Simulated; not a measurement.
# TaV2: gaps at several levels of theory

Aim: the band edges of TaV2 at several levels of theory, all at one geometry, and what each level costs.

Computed with an electronic-structure code (DFT PBE, scalar-relativistic, plane waves, PAW, unless a step's input says otherwise).

That is the level of the relaxation; later steps name their own.

## 1. The structure to begin with

It takes space group P6_3/mmc (No. 194, hexagonal). Conventional cell: a = 5.183 Å, b = 5.183 Å, c = 8.423 Å, α = 90.00°, β = 90.00°, γ = 120.00°. Ta (site symmetry 3m) has 12 V at 2.98 to 3.06 Å and 4 Ta at 3.15 to 3.24 Å as nearest neighbours. Around V (site symmetry mm2) lie 6 V at 2.55 to 2.63 Å. Around V (site symmetry -3m) lie 6 V at 2.60 Å.

As a file:

```cif
data_structure
_symmetry_space_group_name_H-M 'P6_3/mmc'
_symmetry_Int_Tables_number 194
_cell_length_a 5.1834
_cell_length_b 5.1834
_cell_length_c 8.4232
_cell_angle_alpha 90.000
_cell_angle_beta 90.000
_cell_angle_gamma 120.000
_cell_volume 195.99
loop_
_atom_site_label
_atom_site_type_symbol
_atom_site_symmetry_multiplicity
_atom_site_Wyckoff_symbol
_atom_site_fract_x
_atom_site_fract_y
_atom_site_fract_z
_atom_site_occupancy
Ta1 Ta 4 f 0.66667 0.33333 0.44233 1
V1 V 6 h 0.33864 0.16932 0.75000 1
V2 V 2 a 0.00000 0.00000 0.00000 1
```

## 2. A first look at the start

Contents of input.yaml:

```yaml
crystal:
  lattice:
    - [5.18335955, 0.0, 0.0]
    - [-2.59167978, 4.48892105, 0.0]
    - [0.0, 0.0, 8.42322009]
  atoms:
    - { symbol: Ta, position: [0.66666667, 0.33333333, 0.44233399] }
    - { symbol: Ta, position: [0.33333333, 0.66666667, 0.94233399] }
    - { symbol: Ta, position: [0.33333333, 0.66666667, 0.55766601] }
    - { symbol: Ta, position: [0.66666667, 0.33333333, 0.05766601] }
    - { symbol: V, position: [0.33864307, 0.16932154, 0.75], spin: 2.0 }
    - { symbol: V, position: [0.16932154, 0.83067846, 0.25], spin: 2.0 }
    - { symbol: V, position: [0.16932154, 0.33864307, 0.25], spin: 2.0 }
    - { symbol: V, position: [0.83067846, 0.66135693, 0.75], spin: 2.0 }
    - { symbol: V, position: [0.0, 0.0, 0.0], spin: 2.0 }
    - { symbol: V, position: [0.66135693, 0.83067846, 0.25], spin: 2.0 }
    - { symbol: V, position: [0.83067846, 0.16932154, 0.75], spin: 2.0 }
    - { symbol: V, position: [0.0, 0.0, 0.5], spin: 2.0 }
basis:
  ecutwfc: 420
kpoints:
  mp_grid: { grid: [6, 6, 2] }
hamiltonian:
  xc: pbe
scf:
  occupations: { method: gaussian, width: 0.1 }
  lower_state_search: "off"
output:
  forces: true
  stress: true
  eigenvalues: true
  populations: true
magnetization:
  spin_polarized: true
```

Run with:

```bash
$ dft run input.yaml --threads 4 --pin off --max-ram 10240MiB --backend cpu --events-out ev --progress --plain --runs-dir out
```

Standard output, cut to the lines that bear on the results:

```text
Warning: RAYON_NUM_THREADS=4 ignored (pool sized by the plan → 4); use --threads N
[...]
Pseudopotentials: kind: paw
Pseudopotential: Ta, paw, valence charge 13, recommended cutoff 420 eV (normal), Ta.paw
Pseudopotential: V, paw, valence charge 13, recommended cutoff 420 eV (normal), V.paw
Functional definition: PBE
[...]
Crystal: 12 atoms, lattice volume = 195.989 Å³
Basis set: ecut = 420 eV, 3827 PW (Γ), exchange–correlation on 72×72×120 points (8 copies of the dense FFT grid, shifted against one another)
Bands: 104, of which v1, the nominal top of the filled ones, is band 78 counted from 1 (77 counted from 0)
Symmetry: 24 space group operations
Space group: P63/mmc (ITA 194), of the structure as read, at distance tolerance 5.8e-5 Å
Magnetic group: BNS 194.263 (UNI 1493), of the structure as read, at distance tolerance 5.8e-5 Å
k-points: 14 of 72
[...]
WARN: the starting moments were not kept: the SCF closed with an absolute magnetisation of 8.8e-5 μB, where they sum to 16 μB in size (8 sites). That is at most 0.1 of that sum. Measured as dr2_m measures the in/out step, that magnetisation stands 9.5e-10 eV from none, at or under the [...]
  atom   6  V      0.01186360    -0.00684946    -0.00000000
  atom   7  V     -0.00000000     0.01369891     0.00000000
  atom   8  V      0.00000000    -0.01369891     0.00000000
[...]
--- Stress (GPa, compression-positive) ---
      -12.401031      -0.000000       0.000000
       -0.000000     -12.401031       0.000000
        0.000000       0.000000     -14.079046
  P = ⅓ Tr σ = -12.9604 GPa (-129.604 kbar)
--- Band table (eV; the first three rows and the last of 28) ---
[...]
--- Löwdin populations: 12 sites ---
  site symbol       q [e]    m [muB]
     0     Ta     12.9274     0.0000
     1     Ta     12.9274     0.0000
     2     Ta     12.9274     0.0000
     3     Ta     12.9274     0.0000
     4      V     12.8257     0.0000
     5      V     12.8257     0.0000
     6      V     12.8257     0.0000
     7      V     12.8257     0.0000
     8      V     12.8180    -0.0000
     9      V     12.8257     0.0000
    10      V     12.8257     0.0000
    11      V     12.8180    -0.0000
  spilling = 0.010900 (of n_electrons = 156.000000)
```

Wall time 16 s (4 threads of Arm Neoverse V2, shared host); peak memory 0.99 GiB.

Per atom:

| atom | Löwdin electrons |
| --- | --- |
| Ta1 | 12.93 |
| Ta2 | 12.93 |
| Ta3 | 12.93 |
| Ta4 | 12.93 |
| V5 | 12.83 |
| V6 | 12.83 |
| V7 | 12.83 |
| V8 | 12.83 |
| V9 | 12.82 |
| V10 | 12.83 |
| V11 | 12.83 |
| V12 | 12.82 |

The Löwdin counts miss 1.70 of the 156 electrons, which the atomic orbitals do not span, so they are no charges.

From the probe: pressure -13.0 GPa, largest force 0.43 eV/Å, gap on this mesh none (metal). With stress or forces this large, a rough relaxation on a coarse mesh goes ahead of the careful one.

[end of part 1 of 4]
